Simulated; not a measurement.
**ClH₅SiZn (built from SMILES [H][H].[SiH3][Zn][Cl]): search for a transition state**

Is there a first-order saddle for this four-centre ligand exchange, which should form Zn1–H5, Si2–H4 and break Zn1–Si2, H4–H5, and which two structures does it connect?

The runs use an electronic-structure code, Gaussian basis; PBE0-D4, def2-SVP first, then def2-TZVP.

169 further runs of the same task are left out: 169 set aside as unsound or not needed.

## Step 1: The starting structure

The guess: 8 atoms, charge 0, spin multiplicity 1.

Atoms are counted from 1 here; the program's logs count them from 0.

Bond lengths: Zn1–Si2 2.505 Å, Zn1–Cl3 2.696 Å, Si2–H6 1.465 Å, Si2–H7 1.465 Å, Si2–H8 1.496 Å, Cl3–H5 1.501 Å. Angles: Si2–Zn1–Cl3 100.4°, Zn1–Si2–H6 118.5°, Zn1–Si2–H7 118.4°, Zn1–Si2–H8 88.6°, H6–Si2–H7 119.5°, H6–Si2–H8 100.2°, H7–Si2–H8 100.2°, Zn1–Cl3–H5 69.9°.

Coordinates:

```xyz
8

Zn   -0.0675   -1.1328   -1.4935
Si    0.7927   -0.2111    0.6707
Cl   -2.1657    0.5049   -1.9215
H    -0.6667    0.7873    0.1977
H    -1.4740    0.8767   -0.6420
H     0.1059   -0.5822    1.9104
H     1.6066    1.0064    0.6342
H     1.8687   -1.2494    0.6440
```

Distances that are to change: Zn1–H5 2.60 Å, Si2–H4 1.83 Å, Zn1–Si2 2.50 Å, H4–H5 1.17 Å.

## Step 2: Relaxing the guess with the reacting distances held

hold/in.yaml reads:

```yaml
crystal:
  periodic: [false, false, false]
  atoms:
    - {symbol: Zn, position_ang: [-0.067500, -1.132800, -1.493500]}
    - {symbol: Si, position_ang: [0.792700, -0.211100, 0.670700]}
    - {symbol: Cl, position_ang: [-2.165700, 0.504900, -1.921500]}
    - {symbol: H, position_ang: [-0.666700, 0.787300, 0.197700]}
    - {symbol: H, position_ang: [-1.474000, 0.876700, -0.642000]}
    - {symbol: H, position_ang: [0.105900, -0.582200, 1.910400]}
    - {symbol: H, position_ang: [1.606600, 1.006400, 0.634200]}
    - {symbol: H, position_ang: [1.868700, -1.249400, 0.644000]}
basis:
  gaussian: {orbitals: def2-SVP}
hamiltonian: {xc: pbe0, dispersion: d4}
relax: {f_tol: 0.04, max_steps: 150, escape_saddle: false, constraints: [{distance: [0, 4]}, {distance: [1, 3]}, {distance: [0, 1]}, {distance: [3, 4]}]}
```

Launch:

```
> dft run in.yaml --threads 4 --pin off --events-out ev --progress --plain --max-ram 9574MiB
```

Further steps of the session: A starting Hessian; Saddle search in the small basis; Saddle search in triple zeta; Checking the order of the point; Relaxing after a step of 0.30 Å one way along the mode; Relaxing after a step of 0.30 Å the other way along the mode.

What does the calculation give? Wanted: imaginary mode; barrier from the start side; barrier from the end side; energy of the step; pairs that change; zero-point energy at the saddle.

As calculated:

```
                       quantity                                                                       value
                 imaginary mode                                                                   835i cm⁻¹
    barrier from the start side                                                                262.9 kJ/mol
      barrier from the end side                                                                139.4 kJ/mol
             energy of the step                                                               +123.5 kJ/mol
              pairs that change  Si2–H4 formed, Cl3–H5 formed, Zn1–Si2 broken, Zn1–Cl3 broken, H4–H5 broken
zero-point energy at the saddle                                                                    1.027 eV
```

In words: One imaginary mode, 835i cm⁻¹, makes this a first-order saddle. The two relaxations don't end on the planned structures: the search found another step. At PBE0-D4/def2-TZVP the electronic barrier is 262.9 kJ/mol, about 106 kT at 298 K, and the step runs 123.5 kJ/mol uphill. A step off the saddle overshot and began above it in energy, so the link to its end is likely but not proven. Lower complexes than these ends may exist.

Time and hardware: 177 of the runs behind this needed 0.2 s to 5 min of wall time each (median 2.9 s), on 4 threads of Intel Xeon at 2.5 GHz. Of these: PBE0-D4/def2-TZVP relaxation (4 runs, 2 to 6 atoms), 0.36 to 14 s each; PBE0-D4/def2-SVP (5 runs, 8 atoms), 2.3 to 96 s each; PBE0-D4/def2-TZVP (2 runs, 8 atoms), 93 s to 1.8 min each; PBE0-D4/def2-TZVP vibrational analysis (7 runs, 2 to 8 atoms), 0.76 s to 3.3 min each. The times give a sense of scale, and aren't a controlled comparison. The hosts were shared, so the times are rough. The program was a development build.
